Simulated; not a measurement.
# Cd3HgSe4: further runs on a relaxed guess, part 2 of 3

Aim: for this structure of Cd3HgSe4, compute bands, density of states and charges, tighten the relaxation, test it by its phonons and get its elastic tensor.

DFT PBE, scalar-relativistic, plane waves, PAW.

### Step 4. A stricter relaxation, on the response runs' mesh and smearing

input.yaml reads:

```yaml
crystal:
  lattice:
    - [-3.1058281, 3.1058281, 6.2128351]
    - [3.1058281, -3.1058281, 6.2128351]
    - [3.1058281, 3.1058281, -6.2128351]
  atoms:
    - { symbol: Cd, position: [0.5, 0.5, 0.0] }
    - { symbol: Cd, position: [0.25, 0.75, 0.5] }
    - { symbol: Cd, position: [0.75, 0.25, 0.5] }
    - { symbol: Hg, position: [0.0, 0.0, 0.0] }
    - { symbol: Se, position: [0.874033, 0.874033, 0.496275] }
    - { symbol: Se, position: [0.377758, 0.377758, 0.503725] }
    - { symbol: Se, position: [0.125967, 0.622242, 0.0] }
    - { symbol: Se, position: [0.622242, 0.125967, 0.0] }
basis:
  ecutwfc: 420
kpoints:
  mp_grid: { grid: [8, 8, 8] }
hamiltonian:
  xc: pbe
scf:
  occupations: { method: gaussian, width: 0.01 }
output:
  forces: true
  stress: true
  eigenvalues: true
relax:
  adjacent_minimum: "off"
  f_tol: 0.001
  max_steps: 60
  cell: { stress_tol: 0.01 }
```

Launch:

```console
> dft run input.yaml --threads 4 --pin off --max-ram 8192MiB --backend cpu --events-out ev --progress --plain --runs-dir out
```

Output (excerpt; [...] marks lines left out):

```text
Warning: RAYON_NUM_THREADS=4 ignored (pool sized by the plan → 4); use --threads N
[...]
Pseudopotentials: kind: paw
Pseudopotential: Cd, paw, valence charge 20, recommended cutoff 420 eV (normal), Cd.paw
Pseudopotential: Hg, paw, valence charge 20, recommended cutoff 420 eV (normal), Hg.paw
Pseudopotential: Se, paw, valence charge 16, recommended cutoff 420 eV (normal), Se.paw
Functional definition: PBE
[...]
Crystal: 8 atoms, lattice volume = 239.720 Å³
[...]
    - [3.1058281, 3.1058281, -6.2128351]
  atoms:
    - { symbol: Cd, position: [0.5, 0.5, 0.0] }
    - { symbol: Cd, position: [0.25, 0.75, 0.5] }
    - { symbol: Cd, position: [0.75, 0.25, 0.5] }
    - { symbol: Hg, position: [0.0, 0.0, 0.0] }
    - { symbol: Se, position: [0.874033, 0.874033, 0.4962750000000001] }
    - { symbol: Se, position: [0.37775800000000004, 0.37775800000000004, 0.503725] }
    - { symbol: Se, position: [0.12596699999999997, 0.6222420000000001, 0.0] }
    - { symbol: Se, position: [0.6222420000000001, 0.12596699999999997, 0.0] }
```

Run time: 88 s. Hardware: 4 threads of Arm Neoverse V1, shared host; peak memory 1.3 GiB.

Relaxation path:

```csv
step,E - E(step 1) (eV/cell),largest force component (eV/Å),pressure (GPa),volume (Å³)
1,0.0000,0.0008,0.00,239.72
2,0.0000,0.0008,0.00,239.72
```

Step 1 is the start. Step 2 repeats the geometry before it on a plane-wave basis chosen anew for that cell, so its energy need not be comparable with the rows above.

Lengths and angles in the start's conventional setting:

|  | before | after | change |
| --- | --- | --- | --- |
| a (Å) | 6.212 | 6.212 | 0.0 % |
| b (Å) | 6.212 | 6.212 | 0.0 % |
| c (Å) | 12.426 | 12.426 | 0.0 % |
| volume (Å³/atom) | 29.97 | 29.97 | 0.0 % |
| shortest distance (Å) | 2.683 | 2.683 | 0.0 % |
| space group (0.01 Å) | I-42m | I-42m | same |

Forces and stress were held to the start's 8 operations: a distortion of lower symmetry was not tested.

### Step 5. Linear response at Γ

Changes to input.yaml since step 4:

```diff
@@ -23,9 +23,5 @@
 output:
-  forces: true
-  stress: true
   eigenvalues: true
-relax:
-  adjacent_minimum: "off"
-  f_tol: 0.001
-  max_steps: 60
-  cell: { stress_tol: 0.01 }
+phonons:
+  method: dfpt
+  eigenvectors: true
```

Launch:

```console
> dft run input.yaml --threads 4 --pin off --max-ram 8192MiB --backend cpu --events-out ev --progress --plain --runs-dir out
```

Output:

```text
Warning: RAYON_NUM_THREADS=4 ignored (pool sized by the plan → 4); use --threads N
Engine: dft, aarch64-unknown-linux-gnu
Pseudopotentials: kind: paw
Pseudopotential: Cd, paw, valence charge 20, recommended cutoff 420 eV (normal), Cd.paw
Pseudopotential: Hg, paw, valence charge 20, recommended cutoff 420 eV (normal), Hg.paw
Pseudopotential: Se, paw, valence charge 16, recommended cutoff 420 eV (normal), Se.paw
Functional definition: PBE
  parameter kappa = 0.804
  parameter beta = 0.06672455060314922
  exchange = pbe_x(kappa = kappa, mu = beta*pi^2/3)
  correlation = pbe_c(beta = beta)
Crystal: 8 atoms, lattice volume = 239.720 Å³
Basis set: ecut = 420 eV, 4725 PW (Γ), exchange–correlation on 108×108×108 points (8 copies of the dense FFT grid, shifted against one another)
Bands: 87, of which v1, the nominal top of the filled ones, is band 72 counted from 1 (71 counted from 0)
Symmetry: 8 space group operations
k-points: 260 of 512 (irreducible under 1 space group operation, time reversal used)
Non-local potential: Cd, projectors of the file, l = 0: 3, l = 1: 2, l = 2: 2, l = 3: 1
Non-local potential: Hg, projectors of the file, l = 0: 3, l = 1: 2, l = 2: 2, l = 3: 1
Non-local potential: Se, projectors of the file, l = 0: 2, l = 1: 2, l = 2: 3, l = 3: 1
PAW form: soft (Blöchl's): semilocal exchange-correlation on the pseudo side does not see the compensation charge
PAW one-centre angular grid: Cd, 590 points (default); XC on 64 Gauss nodes
PAW one-centre angular grid: Hg, 590 points (default); XC on 64 Gauss nodes
PAW one-centre angular grid: Se, 590 points (default); XC on 64 Gauss nodes
Initial density: superposition of atomic densities (neutral atoms: chi_scale 0, normalization atom), corrected by the library's trained network
Initial wavefunctions: pseudopotential atomic-orbital guess
Functional: x = pbe(κ = 0.804, μ = 0.2195149727645171), c = pbe(β = 0.06672455060314922)
SCF iter   1: F=—  HF=-60457.323723 eV  |F-HF|=—  |Δ(HF+E_count)|=         —  Δρ=1.10e-3  dr2=5.85e-3  ethr=1.77e-3  ⟨swp⟩=6.0  Hψ=79969  notcnv=0  defer=59
preconditioner: auto → Resta (q_TF=auto, 2.506 Å⁻¹)  ε∞=4.1  [insulator: Δε(μ)=0.092 eV  Ē_g=11.479 eV  σ=0.010 eV  W_gap=1.00  n_scr=68 (ndim 8)  ℏωp=20.4 eV  f_vac=0.220  D(μ)=0.00/eV (n_scr^D=0)  ε∞_Penn≈4.1]
SCF iter   2: F=—  HF=-60457.325280 eV  |F-HF|=—  |Δ(HF+E_count)|=   1.56e-3  Δρ=5.56e-4  dr2=1.40e-3  ethr=4.06e-6  ⟨swp⟩=2.0  Hψ=37140  notcnv=0  defer=2380
SCF iter   3: F=—  HF=-60457.325472 eV  |F-HF|=—  |Δ(HF+E_count)|=   1.91e-4  Δρ=1.95e-4  dr2=1.22e-4  ethr=9.73e-7  ⟨swp⟩=2.0  Hψ=31297  notcnv=0  defer=2380
SCF iter   4: F=—  HF=-60457.325569 eV  |F-HF|=—  |Δ(HF+E_count)|=   9.75e-5  Δρ=1.03e-4  dr2=3.58e-5  ethr=8.48e-8  ⟨swp⟩=2.0  Hψ=34578  notcnv=0  defer=2380
SCF iter   5: F=—  HF=-60457.325637 eV  |F-HF|=—  |Δ(HF+E_count)|=   6.80e-5  Δρ=3.52e-5  dr2=2.97e-6  ethr=2.49e-8  ⟨swp⟩=2.0  Hψ=30281  notcnv=0  defer=2380
SCF iter   6: F=—  HF=-60457.325748 eV  |F-HF|=—  |Δ(HF+E_count)|=   1.10e-4  Δρ=1.13e-5  dr2=2.16e-7  ethr=2.06e-9  ⟨swp⟩=2.0  Hψ=29600  notcnv=0  defer=2380
SCF iter   7: F=—  HF=-60457.325748 eV  |F-HF|=—  |Δ(HF+E_count)|=   5.05e-7  Δρ=3.93e-6  dr2=2.85e-8  ethr=1.50e-10  ⟨swp⟩=2.0  Hψ=36360  notcnv=0  defer=2380
SCF iter   8: F=—  HF=-60457.325748 eV  |F-HF|=—  |Δ(HF+E_count)|=   6.69e-9  Δρ=7.97e-7  dr2=1.18e-9  ethr=1.98e-11  ⟨swp⟩=2.0  Hψ=38180  notcnv=0  defer=2380
SCF iter   9: F=—  HF=-60457.325748 eV  |F-HF|=—  |Δ(HF+E_count)|=   3.06e-9  Δρ=2.73e-7  dr2=1.63e-10  ethr=1.00e-12  ⟨swp⟩=2.0  Hψ=36360  notcnv=0  defer=2380
SCF iter  10: F=—  HF=-60457.325748 eV  |F-HF|=—  |Δ(HF+E_count)|=  1.16e-10  Δρ=6.07e-8  dr2=1.09e-11  ethr=1.00e-12  ⟨swp⟩=1.8  Hψ=20741  notcnv=0  defer=2380
SCF iter  11: F=-60457.325748 eV  HF=-60457.325748 eV  |F-HF|=7.28e-12  |Δ(HF+E_count)|=  4.37e-11  Δρ=2.07e-8  dr2=1.81e-12  ethr=1.00e-12  ⟨swp⟩=9.9  Hψ=109199  notcnv=0
SCF 1 converged in 11 iterations: F = -60457.325748 eV  dr2 = 1.81e-12
DFPT response loops at Γ: preconditioner auto → none (the input reference at scf.mixing.eps_inf says where Resta's filter doesn't serve); β = 0.50; Broyden in place of MSR1
the response loops of the zone centre start from zero, take more passes and end by a threshold: the memory limit or budget leaves too little room for the subspace of the ground state's own states beside the solves, or none could be made (phonons.method)
```

It took 45 min on 4 threads of Arm Neoverse V1, shared host.

Time ran out before the run ended; nothing from it is used below.

(Part 2 of 3 ends here.)
